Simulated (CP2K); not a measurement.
**Si2H4OF2 (SMILES O[SiH](F)[SiH2]F): AM1**

What is the energy change on altering one bond length of Si2H4OF2 at AM1? 

The calculation is run with CP2K 2026.2.

### Step 1. The molecule

The species is Si2H4OF2 (9 atoms), meant as a singlet with charge 0. As SMILES, `O[SiH](F)[SiH2]F`. The shape is that of a PBE0-D4/def2-TZVP optimisation. This is one conformer, not always the lowest.

Bond lengths: O1–Si2 1.634 Å, Si2–F3 1.601 Å, Si2–Si4 2.358 Å, Si4–F5 1.612 Å, O1–H6 0.959 Å, Si2–H7 1.480 Å, Si4–H8 1.485 Å, Si4–H9 1.487 Å. Some angles: O1–Si2–F3 110.8°, O1–Si2–Si4 109.5°, F3–Si2–Si4 107.8°, Si2–Si4–F5 106.0°, O1–Si2–H7 106.2°, F3–Si2–H7 107.1°, Si4–Si2–H7 115.4°, Si2–O1–H6 118.4°, Si2–Si4–H8 114.0°, Si2–Si4–H9 111.6°.

### Step 2. A single-point energy at AM1

mol.inp reads:

```
&GLOBAL
 PROJECT_NAME mol
 RUN_TYPE ENERGY
 PRINT_LEVEL MEDIUM
&END
&FORCE_EVAL
 METHOD QUICKSTEP
 &DFT
  &QS
   METHOD AM1
   EPS_DEFAULT 1.0E-10
   &SE
    &COULOMB
     CUTOFF [angstrom] 50
     RC_RANGE [angstrom] 0
    &END
    &EXCHANGE
     CUTOFF [angstrom] 50
     RC_RANGE [angstrom] 0
    &END
   &END
  &END
  &POISSON
   PERIODIC NONE
   POISSON_SOLVER ANALYTIC
  &END
  &SCF
   SCF_GUESS ATOMIC
   EPS_SCF 1.0E-06
   MAX_SCF 50
   &OT
    MINIMIZER DIIS
    PRECONDITIONER FULL_ALL
   &END
   &OUTER_SCF
    EPS_SCF 1.0E-06
    MAX_SCF 10
   &END
  &END
  &PRINT
   &MOMENTS
    PERIODIC F
    REFERENCE COM
    MAX_MOMENT 1
   &END
   &MO_CUBES
    NLUMO 5
    NHOMO -1
    WRITE_CUBE F
   &END
   &HIRSHFELD OFF
   &END
  &END
 &END
 &SUBSYS
  &CELL
   ABC 14.4 14.3 14.1
   PERIODIC NONE
  &END
  &COORD
   O      0.844300     1.766700    -0.485000
   Si     0.969400     0.137800    -0.453100
   F      0.986700    -0.459700    -1.938500
   Si    -0.894000    -0.772400     0.668300
   F     -2.133900     0.202600     0.333800
   H     -0.014200     2.154900    -0.665100
   H      2.284600    -0.163900     0.153800
   H     -1.253000    -2.143900     0.226600
   H     -0.701500    -0.768300     2.142300
  &END
  &TOPOLOGY
   &CENTER_COORDINATES
   &END
  &END
 &END
&END
```

The run is started by

```console
$ OMP_NUM_THREADS=1 cp2k.psmp -i mol.inp > mol.out 2>&1
```

What it wrote (excerpt; [...] marks lines left out):

```text
CP2K| version string:                                       CP2K version 2026.2
[...]
 GLOBAL| Method name                                                        CP2K
[...]
 GLOBAL| Run type                                                         ENERGY
[...]
                             - Atoms:                                          9
[...]
                             - Spherical basis functions:                     24
[...]
 Number of electrons:                                                         32
[...]
     1 OT DIIS     0.15E+00    0.0     0.30398686       -51.3024857996 -5.13E+01
[...]
     5 OT DIIS     0.15E+00    0.0     0.00000063       -55.7294440333 -3.66E-10
  *** SCF run converged in     5 steps ***
  Core-core repulsion energy [eV]:                           2167.75248018708317
  Core Hamiltonian energy [eV]:                             -2548.49179979819746
  Two-electron integral energy [eV]:                        -2271.47194818207527
  Electronic energy [eV]:                                   -3684.22777388923532
  Total energy [eV]:                                        -1516.47529370215170
  Atomic reference energy [eV]:                              1506.92879150063641
  Heat of formation [kcal/mol]:                              -220.14758808762372
[...]
 SE_DIPOLE| Moment [Debye]         -0.70768567       0.48333086      -0.70893446
 SE_DIPOLE| Derivative [a.u.]       0.00000000       0.00000000       0.00000000
 *** WARNING in qs_scf_post_se.F:140 :: Printing of MO cube files not ***
 *** implemented for Semi-Empirical method.                           ***
 ENERGY| Total FORCE_EVAL ( QS ) energy [hartree]            -55.729444033283627
[...]
```

Run time: 0.52 s. Hardware: 1 thread of Arm Neoverse V2, shared host.

### Step 3. The distorted shape

job.inp reads:

```
&GLOBAL
   PROJECT job
   RUN_TYPE ENERGY
   PRINT_LEVEL MEDIUM
&END GLOBAL

&FORCE_EVAL
   METHOD QS
   &DFT
      &QS
         METHOD AM1
         EPS_DEFAULT 1.0E-10
         &SE
            &COULOMB
               CUTOFF [angstrom] 50
               RC_RANGE [angstrom] 0
            &END COULOMB
            &EXCHANGE
               CUTOFF [angstrom] 50
               RC_RANGE [angstrom] 0
            &END EXCHANGE
         &END SE
      &END QS
      &POISSON
         PERIODIC NONE
         POISSON_SOLVER ANALYTIC
      &END POISSON
      &SCF
         SCF_GUESS ATOMIC
         EPS_SCF 1.0E-06
         MAX_SCF 50
         &OT
            MINIMIZER DIIS
            PRECONDITIONER FULL_ALL
         &END OT
         &OUTER_SCF
            EPS_SCF 1.0E-06
            MAX_SCF 10
         &END OUTER_SCF
      &END SCF
      &PRINT
         &MOMENTS
            PERIODIC F
            REFERENCE COM
            MAX_MOMENT 1
         &END MOMENTS
         &MO_CUBES
            NLUMO 5
            NHOMO -1
            WRITE_CUBE F
         &END MO_CUBES
         &HIRSHFELD OFF
         &END HIRSHFELD
      &END PRINT
   &END DFT
   &SUBSYS
      &CELL
         ABC 14.6 14.3 14.1
         PERIODIC NONE
      &END CELL
      &COORD
         O      0.647016     1.811956    -0.576037
         Si     0.772116     0.183056    -0.544137
         F      0.789416    -0.414444    -2.029537
         Si    -1.091284    -0.727144     0.577263
         F     -2.331184     0.247856     0.242763
         H     -0.211484     2.200156    -0.756137
         H      2.284600    -0.163900     0.153800
         H     -1.450284    -2.098644     0.135563
         H     -0.898784    -0.723044     2.051263
      &END COORD
      &TOPOLOGY
         &CENTER_COORDINATES
         &END CENTER_COORDINATES
      &END TOPOLOGY
   &END SUBSYS
&END FORCE_EVAL
```

The run is started by

```console
$ OMP_NUM_THREADS=1 cp2k.psmp -i job.inp > job.out 2>&1
```

What it wrote (excerpt; [...] marks lines left out):

```text
CP2K| version string:                                       CP2K version 2026.2
[...]
 GLOBAL| Method name                                                        CP2K
[...]
 GLOBAL| Run type                                                         ENERGY
[...]
                             - Atoms:                                          9
[...]
                             - Spherical basis functions:                     24
[...]
 Number of electrons:                                                         32
[...]
     1 OT DIIS     0.15E+00    0.0     0.30341699       -51.3113577206 -5.13E+01
[...]
     5 OT DIIS     0.15E+00    0.0     0.00000036       -55.7149041267 -1.48E-10
  *** SCF run converged in     5 steps ***
  Core-core repulsion energy [eV]:                           2158.50244291295849
  Core Hamiltonian energy [eV]:                             -2548.39402327742800
  Two-electron integral energy [eV]:                        -2252.37612471669854
  Electronic energy [eV]:                                   -3674.58208563577728
  Total energy [eV]:                                        -1516.07964272281879
  Atomic reference energy [eV]:                              1506.92879150063641
  Heat of formation [kcal/mol]:                              -211.02365903109109
[...]
 SE_DIPOLE| Moment [Debye]         -0.64664730       0.52462909      -0.77098213
 SE_DIPOLE| Derivative [a.u.]       0.00000000       0.00000000       0.00000000
 *** WARNING in qs_scf_post_se.F:140 :: Printing of MO cube files not ***
 *** implemented for Semi-Empirical method.                           ***
 ENERGY| Total FORCE_EVAL ( QS ) energy [hartree]            -55.714904126698258
[...]
```

It took 0.54 s on 1 thread of Arm Neoverse V2, shared host.

### Step 4. Summary of results

At AM1:

| quantity | value |
| --- | --- |
| first shape: total energy | -55.72944 Eh |
| first shape: dipole moment | 1.11 D |
| first shape: heat of formation | -220.1 kcal/mol |
| distorted shape: total energy | -55.71490 Eh |
| distorted shape: dipole moment | 1.13 D |
| distorted shape: heat of formation | -211.0 kcal/mol |
| energy change with the Si2–H7 bond stretched from 1.480 to 1.702 Å | 0.396 eV |

In words: With the Si2–H7 bond stretched from 1.480 to 1.702 Å the energy rises by 0.40 eV (9.1 kcal/mol). The first shape isn't relaxed at this level, so the change isn't measured from a minimum.
